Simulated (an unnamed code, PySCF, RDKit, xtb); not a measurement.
**Which structure has the formula CHF2OSi+?**

Given the formula CHF2OSi+ (charge +1) and nothing else, which arrangement of the atoms is the most stable in the gas at 298.15 K, and what are its properties?

Plan: many cheap relaxations first (GFN2-xTB), then density-functional screening, relaxation at PBE0-D3(BJ)/def2-SVP, vibrations and a final energy. The numbers are computed, not measured.

7 further runs of the same task are left out: 1 that didn't finish, 6 set aside as unsound or not needed.

**1. Possible bonding patterns**

A program enumerates the bonding patterns with one Lewis structure each (two rings at most, one unusual centre or charged pair), with their diastereomers. O–O, O–halogen and N–halogen bonds and N–N–N chains are not drawn. That gives 25 candidates.

c002 FC1(F)[OH+][Si]1; c181 O=[Si+]C(F)F; c185 O=[C+][SiH](F)F; c189 FC1(F)[OH+][Si]1 (triplet); c205 O=[Si](F)[CH+]F; c206 O/C(F)=[Si+]/F; c235 O/C(F)=[Si+]\F; c246 O[Si+]=C(F)F; c336 F[C+]1O[Si@@H]1F; c350 F[CH+]O[Si]F (triplet); c469 O/[Si](F)=[C+]/F; c475 F[C+](F)O[SiH] (triplet); c482 O=[SiH][C+](F)F; c555 O=C[Si+](F)F; c602 FC1=[Si](F)[OH+]1; c699 FC(F)[O+]=[Si] (triplet); c728 FC1(F)O[SiH+]1; c764 F[Si]1(F)[CH+]O1; c769 O/[Si](F)=[C+]\F; c788 F[C@@H]1O[Si+]1F; c795 O=C(F)[SiH+]F; c914 O[C+]=[Si](F)F; c918 FC(F)[O+]=[Si]; c935 F[C+](F)O[SiH]; c945 F[CH+]O[Si]F.

Candidates are built by distance geometry, with a force field where one applies, in up to four conformers (letters a to d). 6 starts with atoms placed at random are added, to find patterns that the rules miss.

**2. Search with GFN2-xTB**

All 35 starts are relaxed the same way. One of them, c697 (atoms placed at random), in full:

File start.xyz:

```xyz
6
c697
C     -1.572890     1.153320    -0.577670
F     -1.492180    -0.958580    -0.627070
F     -0.895010     1.320590     0.444720
O     -0.334230     1.283720    -0.536210
Si    -0.422810    -0.431190     1.392340
H     -0.645370    -0.928950    -0.086420
```

Command:

```sh
$ xtb start.xyz --gfn 2 --opt --chrg 1
```

Log, shortened:

```text
* xtb version 6.7.1
[...]
          :  # basis functions                  27          :
[...]
          :  # electrons                        28          :
[...]
          :  Hamiltonian                  GFN2-xTB          :
[...]
          :  net charge                          1          :
          :  unpaired electrons                  0          :
[...]
   *** convergence criteria satisfied after 28 iterations ***
[...]
   *** GEOMETRY OPTIMIZATION CONVERGED AFTER 47 ITERATIONS ***
[...]
   *** convergence criteria satisfied after 3 iterations ***
[...]
         ::                     SUMMARY                     ::
         :::::::::::::::::::::::::::::::::::::::::::::::::::::
         :: total energy             -17.363087131631 Eh    ::
         :: gradient norm              0.000514269206 Eh/a0 ::
         :: HOMO-LUMO gap              1.785582320279 eV    ::
         ::.................................................::
         :: SCC energy               -17.437021831754 Eh    ::
         :: -> isotropic ES            0.129580105194 Eh    ::
         :: -> anisotropic ES          0.001582232723 Eh    ::
         :: -> anisotropic XC         -0.006506075198 Eh    ::
         :: -> dispersion             -0.002625415339 Eh    ::
         :: repulsion energy           0.073934700123 Eh    ::
         :: add. restraining           0.000000000000 Eh    ::
         :: total charge               1.000000000000 e     ::
         :::::::::::::::::::::::::::::::::::::::::::::::::::::
[...]
        14        2.0000           -0.6096015             -16.5881 (HOMO)
        15                         -0.5439825             -14.8025 (LUMO)
[...]
     #   Z          covCN         q      C6AA      α(0)
     1   6          1.655     0.186    27.149     8.456
     2   9          0.918    -0.332    12.685     4.208
     3   9          0.788    -0.023     9.562     3.653
     4   8          1.629    -0.043    15.068     5.240
     5  14          0.964     0.744   204.178    31.047
     6   1          0.740     0.469     0.386     0.981
[...]
     #   Z sym  total        # sym  WBO       # sym  WBO       # sym  WBO
 ---------------------------------------------------------------------------
     1   6      2.773 --     3      1.287     4      1.271     5      0.211
     2   9      1.020 --     6      0.769     5      0.237
     3   9      1.437 --     1      1.287
     4   8      2.837 --     5      1.486     1      1.271
     5  14      2.021 --     4      1.486     2      0.237     1      0.211
     6   1      0.780 --     2      0.769
 ---------------------------------------------------------------------------
[...]
molecular dipole:
                 x           y           z       tot (Debye)
 q only:       -0.245      -0.692       0.717
   full:       -0.443      -0.996       0.896       3.587
molecular quadrupole (traceless):
[...]
          | TOTAL ENERGY              -17.363087131631 Eh   |
          | GRADIENT NORM               0.000514269206 Eh/α |
          | HOMO-LUMO GAP               1.785582320279 eV   |
           -------------------------------------------------
[...]
```

**3. What the search left**

34 of the 35 relaxations converged; 11 ended on a minimum already found. 23 distinct structures remain, the lowest 22 here:

```tsv
label	start	SMILES after	spin	energy (kcal/mol)	note
c185a	drawn	O=[C+][SiH](F)F	singlet	0.0	
c881	random and drawn	F[CH+]O[Si]F	singlet	14.0	
c918a	drawn	FC(F)[O+]=[Si]	singlet	15.4	
c764a	drawn	O=C[Si+](F)F	singlet	18.8	bonds changed
c795a	drawn	O=C(F)[SiH+]F	singlet	34.5	
c914a	drawn	O[C+]=[Si](F)F	singlet	35.7	
c935b	drawn	F[C+](F)O[SiH]	singlet	43.1	
c181a	drawn	O=[Si+]C(F)F	singlet	48.6	
c235a	drawn and random	[OH][C]([F])[Si][F] ‡	singlet	49.9	
c206a	drawn	[OH][C]([F])[Si][F] ‡	singlet	49.9	
c205a	drawn	O=[Si](F)[CH+]F	singlet	57.6	
c246a	drawn	[OH][Si][C]([F])[F] ‡	singlet	57.8	
c469a	drawn	[OH][Si]([F])[C][F] ‡	singlet	60.7	
c482a	drawn	O=[SiH][C+](F)F	singlet	62.0	
c002a	drawn	FC1(F)[OH+][Si]1	singlet	66.1	
c350b	drawn	F[CH+]O[Si]F	triplet	67.0	
c602a	drawn	[F][C]1[OH][Si]1[F] ‡	singlet	78.0	
c697	random	[FH].[F][C][O][Si] ‡	singlet	78.2	fell apart
c475a	drawn	F[C+](F)O[SiH]	triplet	81.7	
c189a	drawn	[OH][C]([F])[F].[Si] ‡	triplet	104.6	loosely bound
c699a	drawn	FC(F)[O+]=[Si]	triplet	107.0	
c173	random	[F].[O][Si][CH][F] ‡	singlet	130.9	fell apart
```

‡ marks the bonded skeleton alone, with all bonds drawn single: no Lewis structure was assigned that passes a check against the bond lengths.

GFN2-xTB has no spin polarisation, so it can't rank spin states and is rough for open shells.

**4. Second filter: single points**

A choice of the minima (the low ones first, few conformers of a pattern, up to a cap) and the lowest that fell apart get a single point at r2SCAN-D4/def2-SVP on the tight-binding geometry, and one at HF/STO-3G for comparison. The lowest singlets are also tried as triplets at the same geometry (label ending in t). The first, c185a:

File input.yaml:

```yaml
basis:
  gaussian:
    orbitals: def2-SVP
crystal:
  periodic: [false, false, false]
  atoms:
    - symbol: C
      position_ang: [-2.382271, 0.027173, 0.017607]
    - symbol: F
      position_ang: [-0.820185, -2.118510, 0.543987]
    - symbol: F
      position_ang: [-0.473108, -0.919627, -1.652145]
    - symbol: O
      position_ang: [-3.411040, 0.412624, 0.066646]
    - symbol: Si
      position_ang: [-0.479689, -0.733622, -0.098729]
    - symbol: H
      position_ang: [0.432472, 0.166265, 0.535955]
total_charge: 1
hamiltonian:
  xc: {name: r2SCAN}
  dispersion: d4
scf:
  lower_state_search: off
```

Command:

```sh
$ dft run input.yaml --threads 1 --pin off --max-ram 2610MiB --events-out events.jsonl --progress --plain --runs-dir runs
```

Log, shortened:

```text
Warning: RAYON_NUM_THREADS=1 ignored (pool sized by the plan → 1); use --threads N
Functional definition: r2SCAN
  name "r2SCAN"
[...]
851 factors; their error is unknown
[...]
mean field -16391.65802757 eV, -602.3823218482 hartree, gradient 1.1e-6 eV, S^2 0.000000; 0 other end points of the search recorded, 0 dependent functions left out
reference -16391.65803424 eV, -602.3823220935 hartree; 23, 23 occupied and 56, 56 virtual orbitals, 851 factors
Total energy: -16391.68074830 eV, -602.3831568197 hartree
Checks for a lower state left out: stability, starts, cluster_reference, orbital_swaps, neighbouring_geometries, increment
```

Wall time 1.8 s (1 thread of Arm Neoverse V1, shared host).

Relative energies in kcal/mol, each column from its lowest structure that stays in one piece:

```tsv
label	SMILES	spin	GFN2-xTB	HF/STO-3G	r2SCAN-D4/def2-SVP
c185a	O=[C+][SiH](F)F	singlet	0.0	12.6	0.0
c881	F[CH+]O[Si]F	singlet	14.0	5.8	24.9
c764a	O=C[Si+](F)F	singlet	18.8	48.2	32.2
c918a	FC(F)[O+]=[Si]	singlet	15.4	0.0	45.0
c764at	O=C[Si+](F)F	triplet	–	–	85.1
c881t	F[CH+]O[Si]F	triplet	–	–	98.7
c697	[FH].[F][C][O][Si] ‡	singlet	78.2	72.0	107.4
c185at	O=[C+][SiH](F)F	triplet	–	–	163.2
```

‡ marks the bonded skeleton alone, with all bonds drawn single: no Lewis structure was assigned that passes a check against the bond lengths.

**5. Refinement at PBE0-D3(BJ)/def2-SVP**

3 candidates are relaxed at PBE0-D3(BJ)/def2-SVP (chosen among the lowest in one piece). The first, c185a:

File input.yaml:

```yaml
crystal:
  periodic: [false, false, false]
  atoms:
    - {symbol: C, position_ang: [-2.382271, 0.027173, 0.017607]}
    - {symbol: F, position_ang: [-0.820185, -2.118510, 0.543987]}
    - {symbol: F, position_ang: [-0.473108, -0.919627, -1.652145]}
    - {symbol: O, position_ang: [-3.411040, 0.412624, 0.066646]}
    - {symbol: Si, position_ang: [-0.479689, -0.733622, -0.098729]}
    - {symbol: H, position_ang: [0.432472, 0.166265, 0.535955]}
basis:
  gaussian: {orbitals: def2-SVP}
total_charge: 1
hamiltonian: {xc: {name: PBE0}, dispersion: d3bj}
scf: {lower_state_search: "off"}
relax: {f_tol: 0.003}
```

Command:

```sh
$ dft run input.yaml --threads 1 --pin off --max-ram 2610MiB --events-out events.jsonl --progress --plain --runs-dir runs
```

Log, shortened:

```text
Warning: RAYON_NUM_THREADS=1 ignored (pool sized by the plan → 1); use --threads N
[...]
Functional definition: PBE0
  name "PBE0"
[...]
798 factors; integrals over basis functions are off by at most 4.0e-4 eV
[...]
mean field -16384.34191169 eV, -602.1134595487 hartree, gradient 2.0e-6 eV, S^2 0.000000; 0 other end points of the search recorded, 0 dependent functions left out
[...]
reference -16384.34192967 eV, -602.1134602095 hartree; 23, 23 occupied and 56, 56 virtual orbitals, 798 factors
relax step   1: F+E_penalty+E_count = -16384.42841106 eV  Δ(F+E_penalty+E_count) = +0.000e0 eV  max|allowed force component| = 1.789e0 eV/Å  Δτ_max = 0.0000 Å  (14 SCF iters, accepted)
[...]
relax step   3: F+E_penalty+E_count = -16384.49576933 eV  Δ(F+E_penalty+E_count) = -1.599e-2 eV  max|allowed force component| = 2.521e-1 eV/Å  Δτ_max = 0.0231 Å  (20 SCF iters, accepted)
[...]
relax step  10: F+E_penalty+E_count = -16384.50368360 eV  Δ(F+E_penalty+E_count) = -4.917e-7 eV  max|allowed force component| = 1.211e-3 eV/Å  Δτ_max = 0.0001 Å  (9 SCF iters, accepted)
Total energy: -16384.50370146 eV, -602.1194052132 hartree
Atom 0 at    -2.376881     0.021899     0.015409 Å, force     0.001196    -0.000616    -0.000148 eV/Å
Atom 1 at    -0.807908    -2.136311     0.609315 Å, force     0.000068     0.000244    -0.000158 eV/Å
Atom 2 at    -0.444987    -0.876705    -1.697067 Å, force    -0.000004    -0.000005     0.000298 eV/Å
Atom 3 at    -3.406980     0.434627     0.078727 Å, force    -0.001211     0.000566     0.000119 eV/Å
Atom 4 at    -0.495084    -0.779023    -0.125897 Å, force    -0.000201    -0.000308    -0.000200 eV/Å
Atom 5 at     0.398019     0.169816     0.532835 Å, force     0.000152     0.000119     0.000089 eV/Å
Dipole moment:    -0.042251     0.587510     0.314214 e Å
Checks for a lower state left out: stability, starts, cluster_reference, orbital_swaps, neighbouring_geometries, increment
```

Run time: 21 s. Hardware: 1 thread of Arm Neoverse V1, shared host.

Energy change by step (eV): 0.0000, -0.0514, -0.0674, -0.0702, -0.0738, -0.0748, -0.0753, -0.0753, -0.0753, -0.0753.

After the run. Bond lengths: C1–O4 1.112 Å, C1–Si5 2.050 Å, F2–Si5 1.575 Å, F3–Si5 1.575 Å, Si5–H6 1.460 Å. Angles: O4–C1–Si5 178.6°, C1–Si5–F2 97.0°, C1–Si5–F3 97.0°, F2–Si5–F3 114.7°, C1–Si5–H6 106.1°, F2–Si5–H6 118.1°, F3–Si5–H6 118.1°.

**6. Ranking at PBE0-D3(BJ)/def2-SVP**

```tsv
label	spin	r2SCAN-D4/def2-SVP (kcal/mol)	PBE0-D3(BJ)/def2-SVP, relaxed (kcal/mol)	time
c185a	singlet	0.0	0.0	21 s
c881	singlet	24.9	19.8	36 s
c764a	singlet	32.2	30.3	33 s
```

c185a: Bond lengths: C1–O4 1.112 Å, C1–Si5 2.050 Å, F2–Si5 1.575 Å, F3–Si5 1.575 Å, Si5–H6 1.460 Å. Angles: O4–C1–Si5 178.6°, C1–Si5–F2 97.0°, C1–Si5–F3 97.0°, F2–Si5–F3 114.7°, C1–Si5–H6 106.1°, F2–Si5–H6 118.1°, F3–Si5–H6 118.1°.

c881: Bond lengths: C1–F2 1.272 Å, C1–O4 1.216 Å, F3–Si5 1.594 Å, O4–Si5 1.955 Å, C1–H6 1.104 Å. Angles: F2–C1–O4 121.3°, C1–O4–Si5 151.8°, F3–Si5–O4 91.0°, F2–C1–H6 115.4°, O4–C1–H6 123.3°.

c764a: Bond lengths: C1–O4 1.169 Å, C1–Si5 2.045 Å, F2–Si5 1.569 Å, F3–Si5 1.567 Å, C1–H6 1.113 Å. Angles: O4–C1–Si5 114.5°, C1–Si5–F2 128.0°, C1–Si5–F3 117.1°, F2–Si5–F3 114.9°, O4–C1–H6 130.1°, Si5–C1–H6 115.4°.

**7. Harmonic analysis of the finalists**

The lowest few in one piece go on as finalists. Harmonic vibrations at PBE0-D3(BJ)/def2-SVP test each finalist and give the zero-point energy and the thermal terms. The first, c185a:

File input.yaml:

```yaml
crystal:
  periodic: [false, false, false]
  atoms:
    - {symbol: C, position_ang: [-2.376881, 0.021899, 0.015409]}
    - {symbol: F, position_ang: [-0.807908, -2.136311, 0.609315]}
    - {symbol: F, position_ang: [-0.444987, -0.876705, -1.697067]}
    - {symbol: O, position_ang: [-3.406980, 0.434627, 0.078727]}
    - {symbol: Si, position_ang: [-0.495084, -0.779023, -0.125897]}
    - {symbol: H, position_ang: [0.398019, 0.169816, 0.532835]}
basis:
  gaussian:
    orbitals: def2-SVP
total_charge: 1
magnetization:
  spin_polarized: false
hamiltonian:
  xc: pbe0
  dispersion: d3bj
scf:
  lower_state_search: off
phonons: {}
```

Command:

```sh
$ dft run input.yaml --threads 1 --pin off --max-ram 2610MiB --events-out events.jsonl --progress --plain --runs-dir runs
```

Log, shortened:

```text
Warning: RAYON_NUM_THREADS=1 ignored (pool sized by the plan → 1); use --threads N
[... 2 set-up lines as earlier in the session ...]
[...]
801 factors; integrals over basis functions are off by at most 3.1e-4 eV
[...]
mean field -16384.41746252 eV, -602.1162359906 hartree, gradient 1.7e-6 eV, S^2 0.000000; 0 other end points of the search recorded, 0 dependent functions left out
[...]
reference -16384.41748038 eV, -602.1162366470 hartree; 23, 23 occupied and 56, 56 virtual orbitals, 801 factors
[...]
801 factors; integrals over basis functions are off by at most 3.1e-4 eV
mean field -16384.41739025 eV, -602.1162333348 hartree, gradient 1.1e-6 eV, S^2 0.000000; 0 other end points of the search recorded, 0 dependent functions left out
[...]
reference -16384.41740811 eV, -602.1162339911 hartree; 23, 23 occupied and 56, 56 virtual orbitals, 801 factors
[...]
801 factors; integrals over basis functions are off by at most 3.1e-4 eV
[...]
reference -16384.41745734 eV, -602.1162358003 hartree; 23, 23 occupied and 56, 56 virtual orbitals, 801 factors
Total energy: -16384.50370366 eV, -602.1194052941 hartree
Atom 0 at    -2.376881     0.021899     0.015409 Å, force     0.001166    -0.000615    -0.000153 eV/Å
Atom 1 at    -0.807908    -2.136311     0.609315 Å, force     0.000071     0.000257    -0.000162 eV/Å
Atom 2 at    -0.444987    -0.876705    -1.697067 Å, force    -0.000004    -0.000002     0.000312 eV/Å
Atom 3 at    -3.406980     0.434627     0.078727 Å, force    -0.001184     0.000563     0.000121 eV/Å
Atom 4 at    -0.495084    -0.779023    -0.125897 Å, force    -0.000198    -0.000320    -0.000206 eV/Å
Atom 5 at     0.398019     0.169816     0.532835 Å, force     0.000149     0.000118     0.000088 eV/Å
Dipole moment:    -0.042251     0.587510     0.314214 e Å
Vibrations: 112.89 163.24 289.55 364.77 382.61 448.15 745.19 785.15 924.68 1088.96 2425.11 2430.00 cm⁻¹, zero-point energy 0.629859 eV
Checks for a lower state left out: stability, starts, cluster_reference, orbital_swaps, neighbouring_geometries, increment
```

Run time: 36 s. Hardware: 1 thread of Arm Neoverse V1, shared host.

**8. Thermal terms of the finalists**

At 298.15 K and 1 atm, ideal gas, rigid rotor and harmonic oscillator:

```tsv
label	SMILES	spin	point group	lowest mode (cm⁻¹)	zero-point (kcal/mol)	G − E (kcal/mol)
c185a	O=[C+][SiH](F)F	singlet	Cs	113	14.5	-4.2
c881	F[CH+]O[Si]F	singlet	C1	33	16.2	-4.0
c764a	O=C[Si+](F)F	singlet	Cs	76	15.3	-4.1
```

Chiral structures get −RT ln 2 for their mirror image.

**9. The final energy**

Single points at CCSD(T)/def2-SVP + MP2/def2-TZVPP - MP2/def2-SVP on the refined geometries decide the order.

c185a, CCSD(T)/def2-SVP:

input.yaml: that of step 7 with these lines changed.

```diff
@@ -13,9 +13,4 @@
 total_charge: 1
-magnetization:
-  spin_polarized: false
-hamiltonian:
-  xc: pbe0
-  dispersion: d3bj
-scf:
-  lower_state_search: off
-phonons: {}
+correlation:
+  method: ccsd_t
+  frozen_orbitals: {F: 1, H: 0, C: 1, Si: 5, O: 1}
```

Command:

```sh
$ dft run input.yaml --threads 1 --pin off --max-ram 2610MiB --events-out events.jsonl --progress --plain --runs-dir runs
```

Log, shortened:

```text
Warning: RAYON_NUM_THREADS=1 ignored (pool sized by the plan → 1); use --threads N
Functional definition: HF
  name "HF"
[...]
745 factors; integrals over basis functions are off by at most 1.1e-3 eV
[...]
mean field -16343.15617128 eV, -600.5999115052 hartree, gradient 1.2e-6 eV, S^2 0.000000; 0 other end points of the search recorded, 0 dependent functions left out
9 core orbitals not correlated: weight in the atoms' cores, before any rotation towards them, 1.000 or more for the frozen orbitals, at most 0.000 for the correlated occupied ones
reference -16343.15617128 eV, -600.5999115052 hartree; 14, 14 occupied and 56, 56 virtual orbitals, 745 factors
second order -20.47268016 eV of doubles, -0.00000000 eV of singles
cycle   1  -20.06231745 eV  change    4.1e-1 eV  update   1.3e-1
[...]
cycle   9  -20.80664641 eV  change    1.9e-5 eV  update   1.9e-5
perturbative correction -0.53791328 eV, -0.0197679483 hartree
Total energy: -16364.50073096 eV, -601.3843096058 hartree
```

Wall time 2.8 s (1 thread of Arm Neoverse V1, shared host).

**10. c185a at MP2/def2-TZVPP**

input.yaml: that of step 9 with these lines changed.

```diff
@@ -10,7 +10,4 @@
 basis:
-  gaussian:
-    orbitals: def2-SVP
+  gaussian: {orbitals: def2-TZVPP}
 total_charge: 1
-correlation:
-  method: ccsd_t
-  frozen_orbitals: {F: 1, H: 0, C: 1, Si: 5, O: 1}
+correlation: {method: mp2, frozen_orbitals: {F: 1, H: 0, C: 1, Si: 5, O: 1}}
```

Command:

```sh
$ dft run input.yaml --threads 1 --pin off --max-ram 2610MiB --events-out events.jsonl --progress --plain --runs-dir runs
```

Log:

```text
Warning: RAYON_NUM_THREADS=1 ignored (pool sized by the plan → 1); use --threads N
[... 2 set-up lines as earlier in the session ...]
  exchange = exact_x
  correlation = 0
1146 factors; integrals over basis functions are off by at most 7.2e-4 eV
mean field evaluation 1: about -16349.6172 eV, gradient 6.8e1 eV
mean field evaluation 2: about -16349.8691 eV, gradient 6.8e1 eV
mean field evaluation 4: about -16357.1464 eV, gradient 5.2e0 eV
mean field evaluation 8: about -16357.2515 eV, gradient 7.8e-1 eV
mean field evaluation 16: about -16357.2524 eV, gradient 3.0e-6 eV
mean field -16357.25238279 eV, -601.1179377236 hartree, gradient 3.0e-6 eV, S^2 0.000000; 0 other end points of the search recorded, 0 dependent functions left out
9 core orbitals not correlated: weight in the atoms' cores, before any rotation towards them, 1.000 or more for the frozen orbitals, at most 0.000 for the correlated occupied ones
reference -16357.25238279 eV, -601.1179377236 hartree; 14, 14 occupied and 157, 157 virtual orbitals, 1146 factors
second order -26.14124255 eV of doubles, -0.00000000 eV of singles
Total energy: -16383.39362534 eV, -602.0786106683 hartree
```

Wall time 4.5 s (1 thread of Arm Neoverse V1, shared host).

**11. c881 at CCSD(T)/def2-SVP**

File input.yaml:

```yaml
crystal:
  periodic: [false, false, false]
  atoms:
    - symbol: C
      position_ang: [-0.242974, 0.346850, 0.055232]
    - symbol: F
      position_ang: [0.481907, -0.362373, 0.822619]
    - symbol: F
      position_ang: [0.063489, -1.325974, -3.029380]
    - symbol: O
      position_ang: [-0.754094, -0.122892, -0.942879]
    - symbol: Si
      position_ang: [-1.198692, -1.630443, -2.105113]
    - symbol: H
      position_ang: [-0.368916, 1.399691, 0.362182]
basis:
  gaussian:
    orbitals: def2-SVP
total_charge: 1
correlation:
  method: ccsd_t
  frozen_orbitals: {F: 1, H: 0, C: 1, Si: 5, O: 1}
```

Command:

```sh
$ dft run input.yaml --threads 1 --pin off --max-ram 2610MiB --events-out events.jsonl --progress --plain --runs-dir runs
```

Log, shortened:

```text
Warning: RAYON_NUM_THREADS=1 ignored (pool sized by the plan → 1); use --threads N
[... 2 set-up lines as earlier in the session ...]
[...]
750 factors; integrals over basis functions are off by at most 1.2e-3 eV
[...]
mean field -16341.94318577 eV, -600.5553351100 hartree, gradient 1.1e-6 eV, S^2 0.000000; 0 other end points of the search recorded, 0 dependent functions left out
9 core orbitals not correlated: weight in the atoms' cores, before any rotation towards them, 1.000 or more for the frozen orbitals, at most 0.000 for the correlated occupied ones
reference -16341.94318577 eV, -600.5553351100 hartree; 14, 14 occupied and 56, 56 virtual orbitals, 750 factors
second order -20.11097139 eV of doubles, -0.00000000 eV of singles
cycle   1  -19.98936800 eV  change    1.2e-1 eV  update   1.3e-1
[...]
cycle  11  -20.72759521 eV  change    1.5e-5 eV  update   5.8e-6
perturbative correction -0.52638685 eV, -0.0193443601 hartree
Total energy: -16363.19716783 eV, -601.3364045443 hartree
```

It took 5.1 s on 1 thread of Arm Neoverse V1, shared host.

(Continued in part 2 of 2.)
